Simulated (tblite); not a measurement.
# C6H15BOSi: the cost of one run

Computed with tblite 0.8.0 and PySCF 2.14.0, with density-fitted response routines of our own, on a single molecule in the gas phase. Atoms count from 0, in the outputs and in this text.

### 1 The molecule as given

24 atoms, charge 0, multiplicity 1; geometry from: force field or distance geometry start.

Bonds of the start (Å): B0–C1 1.59, C1–Si2 1.87, Si2–C3 1.88, Si2–C4 1.87, C1–C5 1.53, C5–C6 1.53, C6–O7 1.41, O7–C8 1.40, C6–C1 1.53, B0–H9 1.19, B0–H10 1.18, Si2–H11 1.47, C3–H12 1.11, C3–H13 1.10, C3–H14 1.12, C4–H15 1.11, C4–H16 1.12, C4–H17 1.11, C5–H18 1.11, C5–H19 1.11, C6–H20 1.12, C8–H21 1.11, C8–H22 1.12, C8–H23 1.11.

### 2 Optimising the geometry with GFN2-xTB

What the job is given:

```
{"job": {"kind": "relax", "xc": "GFN2-xTB", "basis": "xTB"}, "charge": 0, "multiplicity": 1}
B      0.300600     0.416100    -1.807500
C      0.217600    -0.413100    -0.454100
Si    -1.369100    -0.421800     0.537200
C     -2.777600    -1.008600    -0.556600
C     -1.741000     1.311600     1.136700
C      0.982900    -1.737100    -0.447700
C      1.493300    -0.562100     0.386400
O      2.662500     0.010100    -0.158100
C      2.895900     1.226700     0.491600
H     -0.235100     1.474600    -1.869600
H      0.888100     0.007100    -2.740600
H     -1.254900    -1.312100     1.698500
H     -2.556500    -2.039500    -0.897900
H     -2.885900    -0.336100    -1.419300
H     -3.721500    -1.019000     0.040400
H     -0.899000     1.671500     1.767400
H     -1.862700     1.990300     0.260100
H     -2.673600     1.304700     1.729900
H      0.550700    -2.552900     0.171000
H      1.614000    -1.953200    -1.335300
H      1.440600    -0.748800     1.491000
H      3.777100     1.714400     0.032300
H      2.035300     1.933200     0.383300
H      3.106500     1.063900     1.568600
```

Run with:

```console
OMP_NUM_THREADS=1 python probes_run.py task.json out
```

One launch serves the whole session: the jobs run in the order shown.

Q: Estimate the wall time and peak memory of this first job on 1 thread of Arm Neoverse N1, shared host.

About 1.5 s, with a peak of 0.18 GiB.
